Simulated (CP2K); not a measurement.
# C2H3BF2Ge (SMILES [F][GeH2][B]1C=C1F), run twice

Aim: energy and gradient of C2H3BF2Ge at PM6.

Program for the calculation: CP2K 2026.2.

## 1. The structure to begin with

C2H3BF2Ge has 9 atoms, charge 0, and is taken as a singlet. As SMILES, `[F][GeH2][B]1C=C1F`. The shape comes from a force field and isn't a relaxed structure. This is one conformer, not always the lowest.

Bond lengths: F1–Ge2 1.702 Å, Ge2–B3 2.016 Å, B3–C4 1.558 Å, B3–C5 1.491 Å, C4–C5 1.427 Å, C5–F6 1.384 Å, Ge2–H7 1.571 Å, Ge2–H8 1.534 Å, C4–H9 1.004 Å. Some angles: F1–Ge2–B3 110.0°, Ge2–B3–C4 150.3°, Ge2–B3–C5 152.7°, C4–B3–C5 55.8°, B3–C4–C5 59.7°, B3–C5–C4 64.5°, B3–C5–F6 147.7°, C4–C5–F6 147.7°, F1–Ge2–H7 109.0°, F1–Ge2–H8 111.1°.

## 2. Try one

Contents of calc.inp:

```
&GLOBAL
  PROJECT calc
  RUN_TYPE ENERGY_FORCE
  PRINT_LEVEL MEDIUM
&END
&FORCE_EVAL
  METHOD QUICKSTEP
  &DFT
    &QUICKSTEP
      METHOD PM6
      EPS_DEFAULT 1.0E-10
      &SE
        &COULOMB
          CUTOFF [angstrom] 50
          RC_RANGE [angstrom] 0
        &END
        &EXCHANGE
          CUTOFF [angstrom] 50
          RC_RANGE [angstrom] 0
        &END
      &END
    &END
    &POISSON
      PERIODIC NONE
      POISSON_SOLVER ANALYTIC
    &END
    &SCF
      SCF_GUESS ATOMIC
      EPS_SCF 1.0E-06
      MAX_SCF 40
      &OT
        MINIMIZER DIIS
        PRECONDITIONER FULL_ALL
      &END
      &OUTER_SCF
        EPS_SCF 1.0E-06
        MAX_SCF 10
      &END
    &END
    &PRINT
      &MOMENTS
        PERIODIC F
        REFERENCE COM
        MAX_MOMENT 1
      &END
      &MO_CUBES
        NLUMO 1
        NHOMO -1
        WRITE_CUBE F
      &END
      &HIRSHFELD OFF
      &END
    &END
  &END
  &SUBSYS
    &CELL
      ABC 20 21.5 20
      PERIODIC NONE
    &END
    &COORD
      F     -2.217700    -0.855300     1.411300
      Ge    -0.695300    -1.300100     0.792900
      B      0.103300     0.234100    -0.241900
      C      1.145500     0.780400    -1.262400
      C      0.388400     1.681400    -0.455600
      F      0.141000     2.990100    -0.079800
      H      0.252800    -1.675400     1.987600
      H     -0.814800    -2.500600    -0.154600
      H      1.785200     0.599000    -2.014500
    &END
    &TOPOLOGY
      &CENTER_COORDINATES
      &END
    &END
  &END
  &PRINT
    &FORCES ON
    &END
  &END
&END
```

On the command line:

```bash
OMP_NUM_THREADS=1 cp2k.psmp -i calc.inp -o calc.out
```

What it wrote:

```text
Possible matches for unknown subsection

 QUICKSTEP

   keyword UKS in section %__ROOT__%FORCE_EVAL%DFT score:  104
   keyword MULTIP in section %__ROOT__%FORCE_EVAL%DFT score:  104
   keyword ROKS in section %__ROOT__%FORCE_EVAL%DFT score:  103
   enum MULLIKEN in section %__ROOT__%FORCE_EVAL%DFT for keyword PLUS_U_METHOD score:  103
   keyword SUBCELLS in section %__ROOT__%FORCE_EVAL%DFT score:  103

 *******************************************************************************
 *   ___                                                                       *
 *  /   \                                                                      *
 * [ABORT]                                                                     *
 *  \___/               unknown subsection QUICKSTEP of section DFT            *
 *    |                                                                        *
 *  O/|                                                                        *
 * /| |                                                                        *
 * / \                                               input/input_parsing.F:192 *
 *******************************************************************************

 ===== Routine Calling Stack =====

            4 section_vals_parse
            3 section_vals_parse
            2 section_vals_parse
            1 read_input
```

Wall time 0.89 s (1 thread of Intel Xeon 6975P-C (Granite Rapids), shared host); peak memory 0.16 GiB.

## 3. Diagnosis

The program refused the input.

The telling line is `\___/               unknown subsection QUICKSTEP of section DFT`. Cause: unknown section.

## 4. Try two

Contents of mol.inp:

```
&FORCE_EVAL
  METHOD QS
  &DFT
    CHARGE 0
    MULTIPLICITY 1
    ! Quickstep
    &QS
      METHOD PM6
      EPS_DEFAULT 1.0E-10
      &SE
        &COULOMB
          CUTOFF [angstrom] 50
          RC_RANGE [angstrom] 0
        &END COULOMB
        &EXCHANGE
          CUTOFF [angstrom] 50
          RC_RANGE [angstrom] 0
        &END EXCHANGE
      &END SE
    &END QS
    &POISSON
      PERIODIC NONE
      POISSON_SOLVER ANALYTIC
    &END POISSON
    ! SCF settings
    &SCF
      SCF_GUESS ATOMIC
      EPS_SCF 1.0E-06
      MAX_SCF 40
      &OT ON
        MINIMIZER DIIS
        PRECONDITIONER FULL_ALL
      &END OT
      &OUTER_SCF
        EPS_SCF 1.0E-06
        MAX_SCF 10
      &END OUTER_SCF
    &END SCF
    ! extra output
    &PRINT
      &MOMENTS
        PERIODIC F
        REFERENCE COM
        MAX_MOMENT 1
      &END MOMENTS
      &MO_CUBES
        NLUMO 1
        NHOMO -1
        WRITE_CUBE F
      &END MO_CUBES
      &HIRSHFELD OFF
      &END HIRSHFELD
    &END PRINT
  &END DFT
  ! atoms, cell and kinds
  &SUBSYS
    ! box in angstrom
    &CELL
      ABC [angstrom] 20 21.5 20
      PERIODIC NONE
    &END CELL
    &COORD
      F     -2.217700    -0.855300     1.411300
      Ge    -0.695300    -1.300100     0.792900
      B      0.103300     0.234100    -0.241900
      C      1.145500     0.780400    -1.262400
      C      0.388400     1.681400    -0.455600
      F      0.141000     2.990100    -0.079800
      H      0.252800    -1.675400     1.987600
      H     -0.814800    -2.500600    -0.154600
      H      1.785200     0.599000    -2.014500
    &END COORD
    &TOPOLOGY
      &CENTER_COORDINATES
      &END CENTER_COORDINATES
    &END TOPOLOGY
  &END SUBSYS
  &PRINT
    &FORCES ON
    &END FORCES
  &END PRINT
&END FORCE_EVAL

&GLOBAL
  PROJECT_NAME mol
  RUN_TYPE ENERGY_FORCE
  PRINT_LEVEL MEDIUM
&END GLOBAL
```

On the command line:

```bash
OMP_NUM_THREADS=1 cp2k.psmp mol.inp > mol.out
```

What it wrote:

```text
CP2K| version string:                                       CP2K version 2026.2
[...]
 GLOBAL| Method name                                                        CP2K
[...]
 GLOBAL| Run type                                                   ENERGY_FORCE
[...]
                             - Atoms:                                          9
[...]
                             - Spherical basis functions:                     27
[...]
 Number of electrons:                                                         32
[...]
     1 OT DIIS     0.15E+00    0.0     0.38200418       -43.8199061664 -4.38E+01
[...]
     9 OT DIIS     0.15E+00    0.0     0.00000044       -50.0751167714 -4.58E-10
  *** SCF run converged in     9 steps ***
  Core-core repulsion energy [eV]:                           2043.79798393421243
  Core Hamiltonian energy [eV]:                             -2235.54402875871710
  Two-electron integral energy [eV]:                        -2341.73435860736890
  Electronic energy [eV]:                                   -3406.41120806240178
  Total energy [eV]:                                        -1362.61322412818936
  Atomic reference energy [eV]:                              1359.67142774224135
  Heat of formation [kcal/mol]:                               -67.83944164476802
[...]
 SE_DIPOLE| Moment [Debye]         -2.74303826       1.92957059       1.22038539
 SE_DIPOLE| Derivative [a.u.]       0.00000000       0.00000000       0.00000000
 *** WARNING in qs_scf_post_se.F:140 :: Printing of MO cube files not ***
 *** implemented for Semi-Empirical method.                           ***
 ENERGY| Total FORCE_EVAL ( QS ) energy [hartree]            -50.075116771403984
 FORCES| Atomic forces [hartree/bohr]
 FORCES|   Atom     x               y               z               |f|
 FORCES|      1 -2.56625224E-02  6.34841563E-03  1.02785434E-02   2.83639893E-02
 FORCES|      2  1.00555428E-01  8.19909313E-02 -7.70211604E-02   1.50884612E-01
 FORCES|      3 -3.74683225E-02 -9.60730977E-02  6.00270894E-02   1.19319599E-01
 FORCES|      4 -7.30722461E-02  3.56465456E-02  6.78103327E-02   1.05870065E-01
 FORCES|      5  1.60286561E-02  1.79436933E-02 -9.12554808E-03   2.57326558E-02
 FORCES|      6  2.08127755E-02 -6.50862892E-02 -2.92319304E-02   7.43229603E-02
 FORCES|      7 -1.40548167E-02  7.68757108E-03 -1.16468603E-02   1.98062105E-02
 FORCES|      8 -5.70651085E-03  6.39258189E-03  4.93233066E-03   9.88722686E-03
 FORCES|      9  1.85675584E-02  5.14964818E-03 -1.60227969E-02   2.50599905E-02
 FORCES| Sum    -2.39391840E-16 -4.16333634E-17  4.85722573E-16
 FORCES| Total atomic force                                       5.43109757E-16
[...]
```

It took 1.1 s on 1 thread of Intel Xeon 6975P-C (Granite Rapids), shared host; peak memory 0.19 GiB.

## 5. Summary of results

At PM6:

| quantity | value |
| --- | --- |
| total energy | -50.07512 Eh |
| dipole moment | 3.57 D |
| heat of formation at this unrelaxed shape | -67.8 kcal/mol |
| largest force on an atom | 7.759 eV/Å |

Mulliken charges run from -0.41 on F1 to +0.53 on Ge2. The largest force is 7.76 eV/Å: the shape isn't a stationary point for this species at this level.
